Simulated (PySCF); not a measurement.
# C2H5BN2O2: spin-spin couplings at several levels of theory, part 2 of 4

PySCF 2.14.0. Atoms count from 0. Earlier steps stand in the parts before.

### 5 J couplings: KT2/pcJ-1

What the job is given:

```
{"job": {"kind": "j", "xc": "KT2", "basis": "pcJ-1"}, "charge": 0, "multiplicity": 1}
N     -2.009515     0.655937     0.586009
B     -1.373665     0.146302    -0.537404
N      0.039588    -0.208091    -0.486128
C      0.857197    -0.102071     0.587672
O      0.559256     0.293284     1.699684
C      2.296311    -0.536399     0.312269
O      2.664498    -0.930021    -0.760470
H     -2.985470     0.912452     0.592138
H     -1.501207     0.781915     1.455601
H     -1.953820    -0.018079    -1.583259
H      0.511922    -0.570686    -1.309920
H      2.962718    -0.445033     1.202580
```

Method: KT2/pcJ-1 indirect spin-spin coupling, non-relativistic, gas phase.

What it wrote:

```text
coarse grid: 10656 points
cycle   1  E = -369.6112777055  dE =  1.101e+00  |g| = 1.270e+00  |ddm| = 2.986e+00
cycle   2  E = -367.7366669899  dE =  1.875e+00  |g| = 3.219e+00  |ddm| = 4.251e+00
cycle   3  E = -369.8755000523  dE = -2.139e+00  |g| = 4.123e-01  |ddm| = 3.624e+00
cycle   4  E = -369.8954323014  dE = -1.993e-02  |g| = 3.105e-01  |ddm| = 5.177e-01
cycle   5  E = -369.9120533344  dE = -1.662e-02  |g| = 1.377e-01  |ddm| = 2.776e-01
cycle   6  E = -369.9156464283  dE = -3.593e-03  |g| = 4.417e-02  |ddm| = 1.263e-01
cycle   7  E = -369.9160325885  dE = -3.862e-04  |g| = 9.243e-03  |ddm| = 4.021e-02
cycle   8  E = -369.9160516378  dE = -1.905e-05  |g| = 2.705e-03  |ddm| = 1.057e-02
cycle   9  E = -369.9160528309  dE = -1.193e-06  |g| = 1.464e-03  |ddm| = 2.709e-03
final grid: 104888 points
cycle  10  E = -369.9734684225  dE = -1.013e-03  |g| = 2.028e-02  |ddm| = 4.088e-02
cycle  11  E = -369.9734383706  dE =  3.005e-05  |g| = 1.891e-02  |ddm| = 2.737e-02
cycle  12  E = -369.9734972709  dE = -5.890e-05  |g| = 1.091e-02  |ddm| = 2.095e-02
cycle  13  E = -369.9735174051  dE = -2.013e-05  |g| = 4.228e-03  |ddm| = 1.004e-02
cycle  14  E = -369.9735207143  dE = -3.309e-06  |g| = 9.479e-04  |ddm| = 3.754e-03
cycle  15  E = -369.9735208984  dE = -1.840e-07  |g| = 4.227e-04  |ddm| = 1.045e-03
cycle  16  E = -369.9735209319  dE = -3.360e-08  |g| = 1.009e-04  |ddm| = 3.377e-04
cycle  17  E = -369.9735209337  dE = -1.779e-09  |g| = 4.357e-05  |ddm| = 8.860e-05
cycle  18  E = -369.9735209342  dE = -4.300e-10  |g| = 8.667e-06  |ddm| = 3.513e-05
converged SCF energy = -369.9735209342

Indirect spin-spin couplings (Hz)
  i      j    bonds     total        FC       PSO       DSO        SD
  0 N    1 B    1    -26.039   -28.287     2.813    -0.090    -0.474
  0 N    2 N    2     -0.712    -0.519    -0.175     0.002    -0.020
  0 N    3 C    3     -0.191    -0.100     0.057    -0.005    -0.143
  0 N    4 O    4      2.561     1.464     0.569     0.008     0.521
  0 N    7 H    1    -89.418   -86.124    -2.561    -0.233    -0.500
  0 N    8 H    1    -88.584   -85.859    -2.000    -0.287    -0.437
  0 N    9 H    2     -4.979    -5.374     0.308     0.102    -0.016
  0 N   10 H    3     -3.731    -3.841    -0.122     0.221     0.011
  1 B    2 N    1    -18.736   -20.028     1.585    -0.125    -0.168
  1 B    3 C    2     -0.597    -0.661     0.128    -0.021    -0.043
  1 B    4 O    3     -0.127     0.116    -0.102     0.018    -0.159
  1 B    5 C    3      1.990     1.946     0.088    -0.085     0.041
  1 B    7 H    2      4.538     5.788    -0.182    -0.905    -0.163
  1 B    8 H    2     -2.668    -1.442    -0.302    -0.762    -0.162
  1 B    9 H    1    149.186   148.869    -1.018     0.995     0.340
  1 B   10 H    2      2.646     3.278     0.007    -0.573    -0.066
  1 B   11 H    4      1.065     1.087     0.408    -0.440     0.009
  2 N    3 C    1     -7.532   -10.676     3.378    -0.133    -0.100
  2 N    4 O    2     -2.835    -0.638    -3.234    -0.018     1.055
  2 N    5 C    2     -7.251    -6.854    -0.370    -0.009    -0.018
  2 N    6 O    3      0.767    -0.265     0.540     0.001     0.490
  2 N    7 H    3     -4.286    -4.388    -0.100     0.211    -0.008
  2 N    8 H    3     -2.210    -2.321     0.107    -0.025     0.029
  2 N    9 H    2     -7.465    -7.667     0.193     0.011    -0.002
  2 N   10 H    1    -86.495   -83.743    -2.003    -0.424    -0.326
  2 N   11 H    3     -1.145    -1.064    -0.280     0.191     0.009
  3 C    4 O    1     41.788    28.277    13.623    -0.111         -
  3 C    5 C    1     40.395    40.919    -0.874     0.351         -
  3 C    6 O    2     -1.739     0.335    -2.086     0.011         -
  3 C    7 H    4     -0.549    -0.434     0.307    -0.423         -
  3 C    8 H    4     -0.277     0.031    -0.518     0.210         -
  3 C    9 H    3      7.744     7.727     0.350    -0.333         -
  3 C   10 H    2      1.799     3.153    -1.159    -0.195         -
  3 C   11 H    2     31.001    31.072    -0.116     0.044         -
  4 O    5 C    2     -8.453    -5.014    -3.448     0.009         -
  4 O    7 H    5     -0.783    -0.653    -0.318     0.188         -
  4 O    8 H    5      1.992     1.438     0.969    -0.415         -
  4 O   10 H    3     -0.040    -1.966     1.497     0.429         -
  4 O   11 H    3     -0.114     0.486    -0.591    -0.009         -
  5 C    6 O    1     47.577    26.578    21.049    -0.050         -
  5 C    7 H    5      0.654     0.678     0.282    -0.306         -
  5 C    9 H    4      1.984     2.010     0.205    -0.232         -
  5 C   10 H    3      0.125     0.208    -0.273     0.189         -
  5 C   11 H    1    188.679   189.063    -1.425     1.041         -
  6 O   11 H    2     -2.887    -6.390     3.088     0.415         -
  7 H    8 H    2     -1.028    -1.677     6.172    -5.523         -
  7 H    9 H    3      5.881     6.210     0.389    -0.718         -
  7 H   10 H    4      2.267     2.425     2.040    -2.199         -
  7 H   11 H    6     -0.154    -0.061     1.076    -1.169         -
  8 H    9 H    3     15.675    15.962     2.658    -2.945         -
  8 H   10 H    4     -0.550    -0.396     2.085    -2.239         -
  9 H   10 H    3      4.310     4.428    -0.058    -0.059         -
  9 H   11 H    5      0.859     0.937     1.106    -1.184         -
 10 H   11 H    4      1.230     1.344     1.825    -1.939         -
```

Wall time 38 s (1 thread of Arm Neoverse V1, shared host); peak memory 0.82 GiB.

Key values: J(C5,H11) 188.7 Hz, J(B1,H9) 149.2 Hz, J(N0,H7) -89.0 Hz (means over like pairs).

### 6 J couplings: PBE0/pcJ-1

Settings changed since step 5:

```diff
@@ -1,2 +1,2 @@
-{"job": {"kind": "j", "xc": "KT2", "basis": "pcJ-1"}, "charge": 0, "multiplicity": 1}
+{"job": {"kind": "j", "xc": "PBE0", "basis": "pcJ-1"}, "charge": 0, "multiplicity": 1}
 N     -2.009515     0.655937     0.586009
```

Level: PBE0/pcJ-1 indirect spin-spin coupling, non-relativistic, gas phase.

What it wrote:

```text
coarse grid: 10656 points
cycle   1  E = -363.4285294670  dE =  1.158e+00  |g| = 1.089e+00  |ddm| = 2.957e+00
cycle   2  E = -362.6566242394  dE =  7.719e-01  |g| = 2.314e+00  |ddm| = 2.473e+00
cycle   3  E = -363.6484957681  dE = -9.919e-01  |g| = 1.864e-01  |ddm| = 1.857e+00
cycle   4  E = -363.6531011415  dE = -4.605e-03  |g| = 1.245e-01  |ddm| = 1.938e-01
cycle   5  E = -363.6558232330  dE = -2.722e-03  |g| = 4.043e-02  |ddm| = 9.050e-02
cycle   6  E = -363.6561094605  dE = -2.862e-04  |g| = 1.359e-02  |ddm| = 3.533e-02
cycle   7  E = -363.6561430127  dE = -3.355e-05  |g| = 2.966e-03  |ddm| = 1.035e-02
cycle   8  E = -363.6561446287  dE = -1.616e-06  |g| = 5.463e-04  |ddm| = 2.664e-03
final grid: 104888 points
cycle   9  E = -363.7111956197  dE = -1.082e-04  |g| = 1.571e-02  |ddm| = 2.096e-02
cycle  10  E = -363.7110602104  dE =  1.354e-04  |g| = 3.131e-02  |ddm| = 2.870e-02
cycle  11  E = -363.7112381808  dE = -1.780e-04  |g| = 2.154e-03  |ddm| = 2.046e-02
cycle  12  E = -363.7112389595  dE = -7.787e-07  |g| = 6.983e-04  |ddm| = 1.581e-03
cycle  13  E = -363.7112390417  dE = -8.214e-08  |g| = 2.728e-04  |ddm| = 5.399e-04
cycle  14  E = -363.7112390555  dE = -1.378e-08  |g| = 6.975e-05  |ddm| = 2.170e-04
cycle  15  E = -363.7112390564  dE = -9.179e-10  |g| = 1.476e-05  |ddm| = 5.573e-05
converged SCF energy = -363.7112390564

Indirect spin-spin couplings (Hz)
  i      j    bonds     total        FC       PSO       DSO        SD
  0 N    1 B    1    -33.423   -35.923     3.028    -0.090    -0.438
  0 N    2 N    2     -0.222    -0.026    -0.186     0.002    -0.012
  0 N    3 C    3     -0.331    -0.285     0.058    -0.005    -0.100
  0 N    4 O    4      2.823     1.907     0.530     0.008     0.379
  0 N    7 H    1    -85.317   -82.078    -2.624    -0.240    -0.375
  0 N    8 H    1    -85.219   -82.599    -2.015    -0.292    -0.315
  0 N    9 H    2     -3.602    -4.004     0.316     0.102    -0.015
  0 N   10 H    3     -3.235    -3.343    -0.123     0.221     0.010
  1 B    2 N    1    -25.820   -27.214     1.669    -0.125    -0.150
  1 B    3 C    2     -0.608    -0.664     0.121    -0.022    -0.044
  1 B    4 O    3     -0.136     0.098    -0.086     0.018    -0.166
  1 B    5 C    3      2.469     2.437     0.078    -0.085     0.040
  1 B    7 H    2      2.695     3.969    -0.222    -0.904    -0.148
  1 B    8 H    2     -3.396    -2.144    -0.336    -0.762    -0.155
  1 B    9 H    1    142.527   142.251    -1.070     0.998     0.349
  1 B   10 H    2      1.293     1.937    -0.010    -0.574    -0.060
  1 B   11 H    4      0.943     0.971     0.404    -0.440     0.008
  2 N    3 C    1    -14.969   -18.533     3.699    -0.133    -0.002
  2 N    4 O    2     -1.753     0.772    -3.481    -0.018     0.974
  2 N    5 C    2     -6.954    -6.587    -0.351    -0.009    -0.006
  2 N    6 O    3      1.041     0.042     0.588     0.001     0.410
  2 N    7 H    3     -3.822    -3.917    -0.105     0.211    -0.011
  2 N    8 H    3     -1.998    -2.120     0.115    -0.025     0.032
  2 N    9 H    2     -6.144    -6.348     0.195     0.010    -0.001
  2 N   10 H    1    -83.691   -81.035    -2.013    -0.427    -0.217
  2 N   11 H    3     -1.251    -1.194    -0.267     0.190     0.020
  3 C    4 O    1     30.699    15.513    15.297    -0.111         -
  3 C    5 C    1     56.945    57.390    -0.794     0.349         -
  3 C    6 O    2     -3.894    -1.533    -2.372     0.011         -
  3 C    7 H    4     -0.482    -0.364     0.304    -0.423         -
  3 C    8 H    4     -0.329     0.010    -0.549     0.210         -
  3 C    9 H    3      6.695     6.684     0.343    -0.333         -
  3 C   10 H    2      0.302     1.757    -1.260    -0.195         -
  3 C   11 H    2     26.133    26.209    -0.120     0.043         -
  4 O    5 C    2    -10.732    -7.227    -3.514     0.009         -
  4 O    7 H    5     -0.736    -0.651    -0.273     0.187         -
  4 O    8 H    5      2.337     1.801     0.950    -0.415         -
  4 O   10 H    3     -0.095    -2.154     1.630     0.428         -
  4 O   11 H    3     -0.243     0.307    -0.542    -0.009         -
  5 C    6 O    1     37.626    14.266    23.409    -0.049         -
  5 C    7 H    5      0.431     0.455     0.281    -0.305         -
  5 C    9 H    4      1.353     1.384     0.200    -0.232         -
  5 C   10 H    3      0.875     0.994    -0.307     0.189         -
  5 C   11 H    1    183.199   183.687    -1.528     1.040         -
  6 O   10 H    4      0.312     0.639    -0.044    -0.283         -
  6 O   11 H    2     -3.136    -6.847     3.295     0.415         -
  7 H    8 H    2     -1.052    -1.665     6.121    -5.508         -
  7 H    9 H    3      5.249     5.572     0.393    -0.716         -
  7 H   10 H    4      1.717     1.871     2.044    -2.197         -
  8 H    9 H    3     11.895    12.185     2.650    -2.940         -
  8 H   10 H    4     -0.362    -0.211     2.088    -2.238         -
  9 H   10 H    3      3.986     4.104    -0.059    -0.059         -
  9 H   11 H    5      0.532     0.610     1.104    -1.183         -
 10 H   11 H    4      0.932     1.051     1.818    -1.937         -
```

Wall time 54 s (1 thread of Arm Neoverse V1, shared host); peak memory 1 GiB.

In short: J(C5,H11) 183.2 Hz, J(B1,H9) 142.5 Hz, J(N0,H7) -85.3 Hz (means over like pairs).

### 7 J couplings: B97-2/pcJ-1

Settings changed since step 6:

```diff
@@ -1,2 +1,2 @@
-{"job": {"kind": "j", "xc": "PBE0", "basis": "pcJ-1"}, "charge": 0, "multiplicity": 1}
+{"job": {"kind": "j", "xc": "B97-2", "basis": "pcJ-1"}, "charge": 0, "multiplicity": 1}
 N     -2.009515     0.655937     0.586009
```

Level: B97-2/pcJ-1 indirect spin-spin coupling, non-relativistic, gas phase.

What it wrote:

```text
coarse grid: 10656 points
cycle   1  E = -363.6985802992  dE =  1.146e+00  |g| = 1.126e+00  |ddm| = 2.961e+00
cycle   2  E = -362.8020296828  dE =  8.966e-01  |g| = 2.444e+00  |ddm| = 2.651e+00
cycle   3  E = -363.9320509289  dE = -1.130e+00  |g| = 2.100e-01  |ddm| = 2.030e+00
cycle   4  E = -363.9379501588  dE = -5.899e-03  |g| = 1.396e-01  |ddm| = 2.221e-01
cycle   5  E = -363.9413722370  dE = -3.422e-03  |g| = 4.772e-02  |ddm| = 1.040e-01
cycle   6  E = -363.9417776856  dE = -4.054e-04  |g| = 1.592e-02  |ddm| = 4.180e-02
cycle   7  E = -363.9418246710  dE = -4.699e-05  |g| = 3.382e-03  |ddm| = 1.238e-02
cycle   8  E = -363.9418268322  dE = -2.161e-06  |g| = 5.488e-04  |ddm| = 2.985e-03
final grid: 104888 points
cycle   9  E = -363.9926998240  dE = -1.750e-04  |g| = 8.165e-03  |ddm| = 2.126e-02
cycle  10  E = -363.9926727561  dE =  2.707e-05  |g| = 1.416e-02  |ddm| = 1.408e-02
cycle  11  E = -363.9927081304  dE = -3.537e-05  |g| = 2.192e-03  |ddm| = 1.052e-02
cycle  12  E = -363.9927089906  dE = -8.603e-07  |g| = 6.586e-04  |ddm| = 1.697e-03
cycle  13  E = -363.9927090712  dE = -8.061e-08  |g| = 2.511e-04  |ddm| = 5.966e-04
cycle  14  E = -363.9927090824  dE = -1.120e-08  |g| = 5.246e-05  |ddm| = 1.927e-04
cycle  15  E = -363.9927090829  dE = -5.001e-10  |g| = 2.163e-05  |ddm| = 5.052e-05
converged SCF energy = -363.9927090829

Indirect spin-spin couplings (Hz)
  i      j    bonds     total        FC       PSO       DSO        SD
  0 N    1 B    1    -35.495   -37.946     2.937    -0.090    -0.396
  0 N    2 N    2     -0.306    -0.127    -0.175     0.002    -0.005
  0 N    3 C    3     -0.283    -0.242     0.058    -0.005    -0.094
  0 N    4 O    4      2.691     1.843     0.505     0.008     0.336
  0 N    7 H    1    -82.075   -78.779    -2.631    -0.240    -0.425
  0 N    8 H    1    -82.434   -79.787    -2.011    -0.291    -0.345
  0 N    9 H    2     -3.694    -4.106     0.308     0.102     0.002
  0 N   10 H    3     -3.106    -3.209    -0.127     0.221     0.009
  1 B    2 N    1    -27.928   -29.287     1.628    -0.125    -0.144
  1 B    3 C    2     -0.481    -0.542     0.117    -0.022    -0.035
  1 B    4 O    3     -0.129     0.078    -0.080     0.018    -0.144
  1 B    5 C    3      2.638     2.610     0.078    -0.085     0.035
  1 B    7 H    2      2.539     3.795    -0.195    -0.905    -0.156
  1 B    8 H    2     -3.094    -1.864    -0.311    -0.763    -0.156
  1 B    9 H    1    145.135   144.821    -1.058     0.994     0.378
  1 B   10 H    2      1.455     2.091     0.007    -0.576    -0.066
  1 B   11 H    4      0.962     0.989     0.405    -0.440     0.008
  2 N    3 C    1    -14.618   -18.072     3.634    -0.133    -0.047
  2 N    4 O    2     -1.940     0.587    -3.393    -0.018     0.884
  2 N    5 C    2     -6.923    -6.555    -0.348    -0.009    -0.011
  2 N    6 O    3      0.947     0.027     0.565     0.001     0.354
  2 N    7 H    3     -3.651    -3.743    -0.107     0.211    -0.012
  2 N    8 H    3     -1.869    -1.984     0.111    -0.025     0.029
  2 N    9 H    2     -5.926    -6.131     0.192     0.010     0.003
  2 N   10 H    1    -80.428   -77.719    -2.011    -0.426    -0.272
  2 N   11 H    3     -1.152    -1.086    -0.267     0.190     0.010
  3 C    4 O    1     29.658    14.892    14.877    -0.111         -
  3 C    5 C    1     56.957    57.412    -0.804     0.349         -
  3 C    6 O    2     -3.317    -1.035    -2.294     0.011         -
  3 C    7 H    4     -0.500    -0.382     0.305    -0.423         -
  3 C    8 H    4     -0.322     0.013    -0.545     0.210         -
  3 C    9 H    3      6.531     6.519     0.345    -0.333         -
  3 C   10 H    2      0.243     1.680    -1.241    -0.197         -
  3 C   11 H    2     25.320    25.396    -0.119     0.043         -
  4 O    5 C    2    -10.124    -6.681    -3.452     0.009         -
  4 O    7 H    5     -0.688    -0.604    -0.272     0.188         -
  4 O    8 H    5      2.340     1.821     0.935    -0.415         -
  4 O   10 H    3     -0.065    -2.079     1.586     0.429         -
  4 O   11 H    3     -0.321     0.221    -0.533    -0.009         -
  5 C    6 O    1     35.789    13.164    22.674    -0.050         -
  5 C    7 H    5      0.417     0.441     0.282    -0.306         -
  5 C    9 H    4      1.364     1.396     0.200    -0.232         -
  5 C   10 H    3      0.856     0.974    -0.307     0.189         -
  5 C   11 H    1    176.724   177.196    -1.510     1.038         -
  6 O   10 H    4      0.323     0.629    -0.022    -0.283         -
  6 O   11 H    2     -2.622    -6.259     3.222     0.416         -
  7 H    8 H    2     -0.878    -1.502     6.143    -5.519         -
  7 H    9 H    3      4.854     5.175     0.396    -0.717         -
  7 H   10 H    4      1.529     1.682     2.046    -2.199         -
  8 H    9 H    3     11.027    11.314     2.656    -2.943         -
  8 H   10 H    4     -0.347    -0.197     2.091    -2.240         -
  9 H   10 H    3      3.824     3.942    -0.057    -0.061         -
  9 H   11 H    5      0.484     0.562     1.105    -1.183         -
 10 H   11 H    4      0.763     0.881     1.820    -1.938         -
```

Wall time 53 s (1 thread of Arm Neoverse V1, shared host); peak memory 1 GiB.

In short: J(C5,H11) 176.7 Hz, J(B1,H9) 145.1 Hz, J(N0,H7) -82.3 Hz (means over like pairs).

(Part 2 of 4 ends here.)
